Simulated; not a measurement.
**Be2P: one candidate structure**

Where does Be2P go from the start given, YCd2 type (P-3m1, No. 164)?

Method: DFT PBE, scalar-relativistic, plane waves, PAW.

## (1) The system as given

The structure is trigonal, space group P-3m1 (No. 164). Conventional cell: a = 3.701 Å, b = 3.701 Å, c = 2.654 Å, α = 90.00°, β = 90.00°, γ = 120.00°. Be (site symmetry 3m) has 5 Be at 2.14 to 2.65 Å and 6 P at 2.49 to 2.55 Å as nearest neighbours. P (site symmetry -3m) has 12 Be at 2.49 to 2.55 Å and 2 P at 2.65 Å as nearest neighbours.

Coordinates:

```xyz
3
Lattice="3.7006 0.0000 0.0000 -1.8503 3.2048 0.0000 0.0000 0.0000 2.6538" Properties=species:S:1:pos:R:3 pbc="T T T"
Be    0.0000    2.1365    1.2693
Be    1.8503    1.0683    1.3845
P     0.0000    0.0000    0.0000
```

This is candidate A: YCd2 type (P-3m1, No. 164).

## (2) Quick check of gap, pressure and forces (candidate A)

File input.yaml:

```yaml
crystal:
  lattice:
    - [3.7005622606, 0.0, 0.0]
    - [-1.8502811303, 3.204780926, 0.0]
    - [0.0, 0.0, 2.6537615532]
  atoms:
    - { symbol: Be, position: [0.3333333333, 0.6666666667, 0.4783] }
    - { symbol: Be, position: [0.6666666667, 0.3333333333, 0.5217] }
    - { symbol: P, position: [0.0, 0.0, 0.0] }
basis:
  ecutwfc: 420
kpoints:
  mp_grid: { grid: [6, 6, 6] }
hamiltonian:
  xc: pbe
scf:
  occupations: { method: gaussian, width: 0.1 }
  lower_state_search: "off"
output:
  forces: true
  stress: true
  eigenvalues: true
```

On the command line:

```bash
> dft run input.yaml --threads 1 --pin off --max-ram 2560MiB --backend cpu --events-out ev --progress --plain --runs-dir out
```

The program printed (excerpt; [...] marks lines left out):

```text
[...]
SCF converged after 6 iterations
Free energy (F): -939.194808 eV
[...]
E sigma→0 (E₀):  -939.188710 eV
Entropy (-TS):   -0.012195 eV (-4.065 meV/atom)
Fermi energy:    9.479724 eV
[...]
--- Forces (eV/Å), atoms counted from 1 ---
  atom   1  Be    -0.00000000     0.00000000    -0.06775606
  atom   2  Be     0.00000000    -0.00000000     0.06775606
  atom   3  P      0.00000000    -0.00000000     0.00000000
[...]
--- Stress (GPa, compression-positive) ---
       -9.804629       0.000000       0.000000
       -0.000000      -9.804629      -0.000000
        0.000000      -0.000000      24.027624
  P = ⅓ Tr σ = 1.4728 GPa (14.728 kbar)
--- Band table (eV; the first three rows and the last of 34) ---
  k-point 0: bands = ["-5.2205", "6.2837", "6.2837", "8.4444", "8.4444", "9.0359", "11.6470", "14.7653", "16.5195"]
[...]
```

It took 0.7 s on 1 thread of Arm Neoverse V2, shared host; peak memory 0.26 GiB.

From the probe: pressure 1.5 GPa, largest force 0.07 eV/Å, gap on this mesh none (metal). The gap decides the next run's mesh: 12×12×18 points.

## (3) Full relaxation (candidate A)

Changes to input.yaml since step 2:

```diff
@@ -12,3 +12,3 @@
 kpoints:
-  mp_grid: { grid: [6, 6, 6] }
+  mp_grid: { grid: [12, 12, 18] }
 hamiltonian:
@@ -17,3 +17,2 @@
   occupations: { method: gaussian, width: 0.1 }
-  lower_state_search: "off"
 output:
@@ -22 +21,6 @@
   eigenvalues: true
+relax:
+  adjacent_minimum: "off"
+  f_tol: 0.01
+  max_steps: 80
+  cell: { stress_tol: 0.05 }
```

On the command line:

```bash
> dft run input.yaml --threads 1 --pin off --max-ram 2560MiB --backend cpu --events-out ev --progress --plain --runs-dir out
```

The program printed:

```text
Warning: RAYON_NUM_THREADS=1 ignored (pool sized by the plan → 1); use --threads N
Engine: dft, aarch64-unknown-linux-gnu
Pseudopotentials: kind: paw
Pseudopotential: Be, paw, valence charge 2, recommended cutoff 420 eV (normal), Be.paw
Pseudopotential: P, paw, valence charge 5, recommended cutoff 420 eV (normal), P.paw
Functional definition: PBE
  parameter kappa = 0.804
  parameter beta = 0.06672455060314922
  exchange = pbe_x(kappa = kappa, mu = beta*pi^2/3)
  correlation = pbe_c(beta = beta)
Crystal: 3 atoms, lattice volume = 31.472 Å³
Basis set: ecut = 420 eV, 621 PW (Γ), exchange–correlation on 50×50×36 points (8 copies of the dense FFT grid, shifted against one another)
Bands: 9, of which v1, the nominal top of the filled ones, is band 5 counted from 1 (4 counted from 0)
Symmetry: 12 space group operations
Space group: P-3m1 (ITA 164), of the structure as read, at distance tolerance 3.2e-5 Å
k-points: 286 of 2592
Non-local potential: Be, projectors of the file, l = 0: 2, l = 1: 2, l = 2: 1
Non-local potential: P, projectors of the file, l = 0: 2, l = 1: 2, l = 2: 2
PAW form: soft (Blöchl's): semilocal exchange-correlation on the pseudo side does not see the compensation charge
PAW one-centre angular grid: Be, 110 points (default); XC on 64 Gauss nodes
PAW one-centre angular grid: P, 110 points (default); XC on 64 Gauss nodes
Initial density: superposition of atomic densities (neutral atoms: chi_scale 0, normalization atom), corrected by the library's trained network
Initial wavefunctions: pseudopotential atomic-orbital guess
Functional: x = pbe(κ = 0.804, μ = 0.2195149727645171), c = pbe(β = 0.06672455060314922)
SCF iter   1: F=—  HF=-939.360475 eV  |F-HF|=—  |Δ(HF+E_count)|=         —  Δρ=2.86e-3  dr2=2.29e-3  ethr=1.77e-3  ⟨swp⟩=5.7  Hψ=20011  notcnv=0
preconditioner: auto → none  [metal: Δε(μ)=0.011 eV  Ē_g=10.091 eV  σ=0.100 eV  W_gap=0.06  n_scr=6 (ndim 8)  ℏωp=19.9 eV  f_vac=0.000  D(μ)=1.25/eV (n_scr^D=8)  sad-step TF]
SCF iter   2: F=—  HF=-939.360159 eV  |F-HF|=—  |Δ(HF+E_count)|=   3.16e-4  Δρ=1.76e-3  dr2=9.24e-4  ethr=2.54e-5  ⟨swp⟩=1.1  Hψ=4893  notcnv=0
SCF iter   3: F=—  HF=-939.359947 eV  |F-HF|=—  |Δ(HF+E_count)|=   2.12e-4  Δρ=1.30e-4  dr2=5.03e-6  ethr=1.03e-5  ⟨swp⟩=1.6  Hψ=3029  notcnv=0
SCF iter   4: F=—  HF=-939.359919 eV  |F-HF|=—  |Δ(HF+E_count)|=   2.88e-5  Δρ=4.01e-5  dr2=4.11e-7  ethr=5.59e-8  ⟨swp⟩=2.3  Hψ=3723  notcnv=0
SCF iter   5: F=—  HF=-939.359919 eV  |F-HF|=—  |Δ(HF+E_count)|=   1.99e-8  Δρ=3.40e-5  dr2=6.89e-7  ethr=4.57e-9  ⟨swp⟩=2.0  Hψ=3756  notcnv=0
SCF iter   6: F=-939.359918 eV  HF=-939.359918 eV  |F-HF|=3.89e-8  |Δ(HF+E_count)|=   1.98e-7  Δρ=1.01e-5  dr2=5.08e-8  ethr=1.11e-9  ⟨swp⟩=4.0  Hψ=11846  notcnv=0
SCF 1 converged in 6 iterations: F = -939.359918 eV  dr2 = 5.08e-8
relax step   1: F+E_penalty+E_count = -939.35991836 eV  Δ(F+E_penalty+E_count) = +0.000e0 eV  max|allowed force component| = 8.976e-2 eV/Å  Δτ_max = 0.0000 Å  P = +0.149 GPa  Ω = 31.472 Å³  (6 SCF iters, dr2 threshold 1.00e-7 eV, accepted)
Crystal: 3 atoms, lattice volume = 31.676 Å³
Basis set: ecut = 420 eV, 597 PW (Γ), exchange–correlation on 50×50×36 points (8 copies of the dense FFT grid, shifted against one another)
Initial density: handed on by an earlier stage of this run
Initial wavefunctions: those handed on with the density
iter 1 solved again at ethr=2.30e-5 eV; its pass at ethr=3.10e-3 eV (dr2=2.07e-3 eV) is discarded
SCF iter   1: F=—  HF=-939.418201 eV  |F-HF|=—  |Δ(HF+E_count)|=         —  Δρ=2.31e-3  dr2=2.15e-3  ethr=2.30e-5  ⟨swp⟩=1.0  Hψ=23043  notcnv=0
preconditioner: auto → none  [metal: Δε(μ)=0.015 eV  Ē_g=10.060 eV  σ=0.100 eV  W_gap=0.09  n_scr=6 (ndim 8)  ℏωp=19.8 eV  f_vac=0.000  D(μ)=0.92/eV (n_scr^D=6)]
SCF iter   2: F=—  HF=-939.417666 eV  |F-HF|=—  |Δ(HF+E_count)|=   5.35e-4  Δρ=9.55e-4  dr2=2.69e-4  ethr=2.30e-5  ⟨swp⟩=2.0  Hψ=3714  notcnv=0
SCF iter   3: F=—  HF=-939.417507 eV  |F-HF|=—  |Δ(HF+E_count)|=   1.59e-4  Δρ=3.19e-4  dr2=4.00e-5  ethr=2.99e-6  ⟨swp⟩=2.0  Hψ=3545  notcnv=0
SCF iter   4: F=—  HF=-939.417498 eV  |F-HF|=—  |Δ(HF+E_count)|=   8.05e-6  Δρ=7.24e-5  dr2=9.73e-7  ethr=4.45e-7  ⟨swp⟩=2.1  Hψ=3690  notcnv=0
SCF iter   5: F=-939.417499 eV  HF=-939.417499 eV  |F-HF|=5.70e-9  |Δ(HF+E_count)|=   2.09e-7  Δρ=9.36e-6  dr2=1.17e-8  ethr=3.33e-9  ⟨swp⟩=5.2  Hψ=12972  notcnv=0
SCF 2 converged in 5 iterations: F = -939.417499 eV  dr2 = 1.17e-8
relax step   2: F+E_penalty+E_count = -939.41749871 eV  Δ(F+E_penalty+E_count) = -5.758e-2 eV  max|allowed force component| = 1.095e-1 eV/Å  Δτ_max = 0.0139 Å  P = +0.351 GPa  Ω = 31.676 Å³  energy of the carried Pulay correction = -4.528e-5 eV  (5 SCF iters, dr2 threshold 3.00e-7 eV, accepted)
Crystal: 3 atoms, lattice volume = 31.940 Å³
Basis set: ecut = 420 eV, 627 PW (Γ), exchange–correlation on 50×50×36 points (8 copies of the dense FFT grid, shifted against one another)
iter 1 solved again at ethr=3.96e-5 eV; its pass at ethr=3.10e-3 eV (dr2=3.56e-3 eV) is discarded
SCF iter   1: F=—  HF=-939.503844 eV  |F-HF|=—  |Δ(HF+E_count)|=         —  Δρ=3.30e-3  dr2=3.61e-3  ethr=3.96e-5  ⟨swp⟩=1.2  Hψ=24070  notcnv=0
preconditioner: auto → none  [metal: Δε(μ)=0.003 eV  Ē_g=10.025 eV  σ=0.100 eV  W_gap=0.02  n_scr=8 (ndim 8)  ℏωp=19.7 eV  f_vac=0.000  D(μ)=1.49/eV (n_scr^D=8)]
SCF iter   2: F=—  HF=-939.503282 eV  |F-HF|=—  |Δ(HF+E_count)|=   5.62e-4  Δρ=1.47e-3  dr2=5.46e-4  ethr=3.96e-5  ⟨swp⟩=1.7  Hψ=3223  notcnv=0
SCF iter   3: F=—  HF=-939.503302 eV  |F-HF|=—  |Δ(HF+E_count)|=   1.94e-5  Δρ=4.94e-4  dr2=1.10e-4  ethr=6.07e-6  ⟨swp⟩=2.0  Hψ=3508  notcnv=0
SCF iter   4: F=—  HF=-939.503273 eV  |F-HF|=—  |Δ(HF+E_count)|=   2.91e-5  Δρ=1.14e-4  dr2=2.45e-6  ethr=1.23e-6  ⟨swp⟩=2.2  Hψ=3743  notcnv=0
SCF iter   5: F=-939.503273 eV  HF=-939.503273 eV  |F-HF|=2.08e-8  |Δ(HF+E_count)|=   7.24e-7  Δρ=1.83e-5  dr2=5.11e-8  ethr=3.33e-9  ⟨swp⟩=6.0  Hψ=13618  notcnv=0
SCF 3 converged in 5 iterations: F = -939.503273 eV  dr2 = 5.11e-8
relax step   3: F+E_penalty+E_count = -939.50327340 eV  Δ(F+E_penalty+E_count) = -8.577e-2 eV  max|allowed force component| = 1.612e-1 eV/Å  Δτ_max = 0.0384 Å  P = +0.665 GPa  Ω = 31.940 Å³  energy of the carried Pulay correction = -1.033e-4 eV  (5 SCF iters, dr2 threshold 3.00e-7 eV, accepted)
[... from here on, the SCF cycles and remarks between the steps are left out ...]
relax step   4: F+E_penalty+E_count = -939.65178205 eV  Δ(F+E_penalty+E_count) = -1.485e-1 eV  max|allowed force component| = 2.397e-1 eV/Å  Δτ_max = 0.0439 Å  P = +0.681 GPa  Ω = 32.084 Å³  energy of the carried Pulay correction = -1.349e-4 eV  (6 SCF iters, dr2 threshold 3.00e-7 eV, accepted)
relax step   5: F+E_penalty+E_count = -939.77651968 eV  Δ(F+E_penalty+E_count) = -1.247e-1 eV  max|allowed force component| = 4.060e-1 eV/Å  Δτ_max = 0.0598 Å  P = +0.904 GPa  Ω = 32.036 Å³  energy of the carried Pulay correction = -1.245e-4 eV  (6 SCF iters, dr2 threshold 3.00e-7 eV, accepted)
relax step   6: F+E_penalty+E_count = -940.02549261 eV  Δ(F+E_penalty+E_count) = -2.490e-1 eV  max|allowed force component| = 5.491e-1 eV/Å  Δτ_max = 0.1950 Å  P = +5.203 GPa  Ω = 31.995 Å³  energy of the carried Pulay correction = -1.154e-4 eV  (6 SCF iters, dr2 threshold 3.00e-7 eV, accepted)
relax step   7: F+E_penalty+E_count = -940.24299638 eV  Δ(F+E_penalty+E_count) = -2.175e-1 eV  max|allowed force component| = 4.447e-2 eV/Å  Δτ_max = 0.1712 Å  P = +2.718 GPa  Ω = 34.162 Å³  energy of the carried Pulay correction = -5.745e-4 eV  (6 SCF iters, dr2 threshold 3.00e-7 eV, accepted)
relax step   8: F+E_penalty+E_count = -940.28452376 eV  Δ(F+E_penalty+E_count) = -4.153e-2 eV  max|allowed force component| = 1.315e-1 eV/Å  Δτ_max = 0.0574 Å  P = +1.250 GPa  Ω = 35.558 Å³  energy of the carried Pulay correction = -8.545e-4 eV  (5 SCF iters, dr2 threshold 3.00e-7 eV, accepted)
relax step   9: F+E_penalty+E_count = -940.26817025 eV  Δ(F+E_penalty+E_count) = +1.635e-2 eV  max|allowed force component| = 1.778e-1 eV/Å  Δτ_max = 0.0253 Å  P = -4.329 GPa  Ω = 37.425 Å³  energy of the carried Pulay correction = -1.212e-3 eV  (5 SCF iters, dr2 threshold 3.00e-7 eV, rejected (line search))
relax step  10: F+E_penalty+E_count = -940.29339549 eV  Δ(F+E_penalty+E_count) = -8.872e-3 eV  max|allowed force component| = 1.611e-2 eV/Å  Δτ_max = 0.0116 Å  P = +0.436 GPa  Ω = 35.842 Å³  energy of the carried Pulay correction = -9.101e-4 eV  (7 SCF iters, accepted)
relax step  11: F+E_penalty+E_count = -940.29519945 eV  Δ(F+E_penalty+E_count) = -1.804e-3 eV  max|allowed force component| = 3.934e-3 eV/Å  Δτ_max = 0.0037 Å  P = +0.013 GPa  Ω = 36.169 Å³  energy of the carried Pulay correction = -9.736e-4 eV  (4 SCF iters, dr2 threshold 3.00e-7 eV, accepted)
relax step  12: F+E_penalty+E_count = -940.29520356 eV  Δ(F+E_penalty+E_count) = -4.110e-6 eV  max|allowed force component| = 3.703e-5 eV/Å  Δτ_max = 0.0006 Å  P = -0.008 GPa  Ω = 36.180 Å³  energy of the carried Pulay correction = -9.757e-4 eV  (4 SCF iters, dr2 threshold 6.68e-9 eV, accepted)
relax step  13: F+E_penalty+E_count = -940.33489798 eV  Δ(F+E_penalty+E_count) = -3.969e-2 eV  max|allowed force component| = 4.890e-3 eV/Å  Δτ_max = 0.0000 Å  P = +0.825 GPa  Ω = 36.180 Å³  stress off target by 2.25e0 GPa  SCF on the basis re-selected at this cell (its energy is not comparable with the rows above)  (6 SCF iters)
relax step  14: F+E_penalty+E_count = -940.33975007 eV  Δ(F+E_penalty+E_count) = -4.852e-3 eV  max|allowed force component| = 8.371e-3 eV/Å  Δτ_max = 0.0115 Å  P = +0.177 GPa  Ω = 36.795 Å³  energy of the carried Pulay correction = -8.988e-5 eV  (4 SCF iters, dr2 threshold 3.00e-7 eV, accepted)
relax step  15: F+E_penalty+E_count = -940.33994698 eV  Δ(F+E_penalty+E_count) = -1.969e-4 eV  max|allowed force component| = 1.856e-3 eV/Å  Δτ_max = 0.0014 Å  P = +0.000 GPa  Ω = 36.945 Å³  energy of the carried Pulay correction = -1.116e-4 eV  (4 SCF iters, dr2 threshold 3.00e-7 eV, accepted)
Basis set: ecut = 420 eV, 721 PW (Γ), exchange–correlation on 48×48×50 points (8 copies of the dense FFT grid, shifted against one another)
iter 1 solved again at ethr=8.60e-8 eV; its pass at ethr=3.10e-3 eV (dr2=7.74e-6 eV) is discarded
SCF iter   1: F=—  HF=-940.340090 eV  |F-HF|=—  |Δ(HF+E_count)|=         —  Δρ=1.94e-5  dr2=1.66e-8  ethr=8.60e-8  ⟨swp⟩=3.4  Hψ=29120  notcnv=0
preconditioner: auto → none  [metal: Δε(μ)=0.031 eV  Ē_g=9.784 eV  σ=0.100 eV  W_gap=0.17  n_scr=8 (ndim 8)  ℏωp=18.3 eV  f_vac=0.000  D(μ)=0.58/eV (n_scr^D=0)]
SCF iter   2: F=—  HF=-940.340088 eV  |F-HF|=—  |Δ(HF+E_count)|=   1.50e-6  Δρ=9.86e-6  dr2=4.30e-9  ethr=1.84e-10  ⟨swp⟩=2.0  Hψ=3939  notcnv=0
SCF iter   3: F=—  HF=-940.340088 eV  |F-HF|=—  |Δ(HF+E_count)|=   4.59e-8  Δρ=1.16e-6  dr2=5.72e-10  ethr=4.78e-11  ⟨swp⟩=2.0  Hψ=3948  notcnv=0
SCF iter   4: F=-940.340088 eV  HF=-940.340088 eV  |F-HF|=1.07e-11  |Δ(HF+E_count)|=  5.70e-11  Δρ=2.02e-7  dr2=4.96e-12  ethr=1.00e-12  ⟨swp⟩=5.6  Hψ=15024  notcnv=0
SCF 16 converged in 4 iterations: F = -940.340088 eV  dr2 = 4.96e-12
relax step  16: F+E_penalty+E_count = -940.34008844 eV  Δ(F+E_penalty+E_count) = -1.415e-4 eV  max|allowed force component| = 1.825e-3 eV/Å  Δτ_max = 0.0000 Å  P = +0.007 GPa  Ω = 36.945 Å³  stress off target by 2.50e-2 GPa  SCF on the basis re-selected at this cell (its energy is not comparable with the rows above)  (4 SCF iters)
basis re-selected at this cell: Δ(F+E_penalty+E_count) = -1.415e-4 eV, ΔP = +0.007 GPa vs the last step (what re-selecting the basis moved, of the pressure what is left beyond the Pulay correction that the steps carried, after the strain that the cell walked since its last selection, with what the two solves' SCF thresholds leave and, on support functions, any second-order correction that the steps lacked; it is no measure of the basis error at this ecutwfc). The dense FFT grid was sized anew with the basis: this SCF ran on 24×24×25 points, the steps before it on 24×24×24, so part of this shift can come from that change (see relax.cell in the input reference). This SCF's stress stands 2.50e-2 GPa from its target on what of the cell is left free (relax.cell.stress_tol is 5.00e-2 GPa) and its largest allowed force component is 1.83e-3 eV/Å (relax.f_tol is 1.00e-2 eV/Å): within both
SCF converged after 4 iterations
Free energy (F): -940.340088 eV
Harris-Foulkes:  -940.340088 eV  (|F-HF|=1.07e-11)
Internal energy: -940.337165 eV  (E = F + TS)
E sigma→0 (E₀):  -940.338627 eV
Entropy (-TS):   -0.002924 eV (-0.975 meV/atom)
Fermi energy:    7.452626 eV
--- Per-component energies (eV) ---
  E_band       = 15.694525
  E_kinetic    = 108.626665
  E_local      = -62.087316  (includes V_loc(G=0)·N_el)
  E_nonlocal   = 43.400847
  E_hartree    = 18.526658
  E_xc         = -99.925418
  E_vxc        = -100.993328  (∫ρ·V_xc dr)
  E_paw        = -688.381648  (= ΣΔE_a)
  E_vpaw       = -10.305665  (= ΣTr[D̂ρ^β])
  E_aug_tail   = 0.000002  (compensation charges beyond the density's cutoff)
  E_ewald      = -260.496956
  E_smearing   = -0.002924  (= −TS)
  E_closure    = 0.000000  (closes the sum)
  Σ components = -940.340088   (vs F -940.340088, Δ=0.00e0)
--- Forces (eV/Å), atoms counted from 1 ---
  atom   1  Be     0.00000000    -0.00000000    -0.00182517
  atom   2  Be     0.00000000     0.00000000     0.00182517
  atom   3  P     -0.00000000     0.00000000     0.00000000
  max |Σ_I F_I| component: 1.97e-31 eV/Å
--- Stress (GPa, compression-positive) ---
        0.022543       0.000000      -0.000000
       -0.000000       0.022543       0.000000
        0.000000       0.000000      -0.025038
  P = ⅓ Tr σ = 0.0067 GPa (0.067 kbar)
--- Band table (eV; the first three rows and the last of 286) ---
  k-point 0: bands = ["-6.1755", "4.9187", "5.3712", "6.3583", "6.3583", "9.0906", "9.0906", "11.4082", "16.0443"]
  k-point 1: bands = ["-6.1565", "4.1925", "6.1354", "6.3708", "6.3708", "9.1149", "9.1149", "11.4202", "16.0531"]
  k-point 2: bands = ["-6.1005", "3.3317", "6.4071", "6.4071", "7.1062", "9.1867", "9.1867", "11.4558", "16.0815"]
  k-point 285: bands = ["-2.8092", "1.3654", "1.3654", "2.9292", "5.8556", "5.8556", "14.2614", "14.2614", "16.7658"]
--- Relaxed structure (14 steps of the walk, 13 accepted, 2 SCFs on fresh bases) ---
  F+E_penalty+E_count = -940.34008844 eV   max|allowed force component| = 1.825e-3 eV/Å   (the final SCF, on the basis selected at the relaxed cell)
  cell:  # Å, volume = 36.9447 Å³
    - [3.4195850815096533, 7.905721368273182e-33, -6.621559690093997e-33]
    - [-1.7097925407548267, 2.96144755098964, 3.54364724979148e-17]
    - [1.5324635329434898e-32, 2.9343643284183925e-17, 3.6481691228258812]
  atoms:
    - { symbol: Be, position: [0.33333333333333337, 0.6666666666666667, 0.2578138019320826] }
    - { symbol: Be, position: [0.6666666666666666, 0.33333333333333337, 0.7421861980679173] }
    - { symbol: P, position: [1.3588348934270705e-35, -1.4919548910336507e-34, -1.3073695139527632e-18] }
```

Wall time 80 s (1 thread of Arm Neoverse V2, shared host); peak memory 0.39 GiB.

Step by step:

```
step  energy from step 1 (eV/cell)  largest force component (eV/Å)  pressure (GPa)  volume (Å³)
   1                        0.0000                          0.0898            0.15        31.47
   2                       -0.0576                          0.1095            0.35        31.68
   3                       -0.1434                          0.1612            0.67        31.94
   4                       -0.2919                          0.2397            0.68        32.08
   5                       -0.4166                          0.4060            0.90        32.04
   6                       -0.6656                          0.5491            5.20        31.99
   7                       -0.8831                          0.0445            2.72        34.16
   8                       -0.9246                          0.1315            1.25        35.56
   9                       -0.9083                          0.1778           -4.33        37.42
  10                       -0.9335                          0.0161            0.44        35.84
  11                       -0.9353                          0.0039            0.01        36.17
  12                       -0.9353                          0.0000           -0.01        36.18
  13                       -0.9750                          0.0049            0.83        36.18
  14                       -0.9798                          0.0084            0.18        36.79
  15                       -0.9800                          0.0019            0.00        36.94
  16                       -0.9802                          0.0018            0.01        36.94
```

Step 1 is the start. Steps 13, 16 each repeat the geometry before them on a plane-wave basis chosen anew, so the energy can jump there without any move. Step 9 was tried and not accepted.

|  | before | after | change |
| --- | --- | --- | --- |
| a (Å) | 3.701 | 3.420 | -7.6 % |
| b (Å) | 3.701 | 3.420 | -7.6 % |
| c (Å) | 2.654 | 3.648 | +37.5 % |
| volume (Å³/atom) | 10.49 | 12.31 | +17.4 % |
| shortest distance (Å) | 2.140 | 2.187 | +2.2 % |
| space group (0.01 Å) | P-3m1 | P-3m1 | same |

The run keeps the 12 symmetry operations of the start, so it could not have lowered the symmetry.

(Continued in part 2 of 2.)
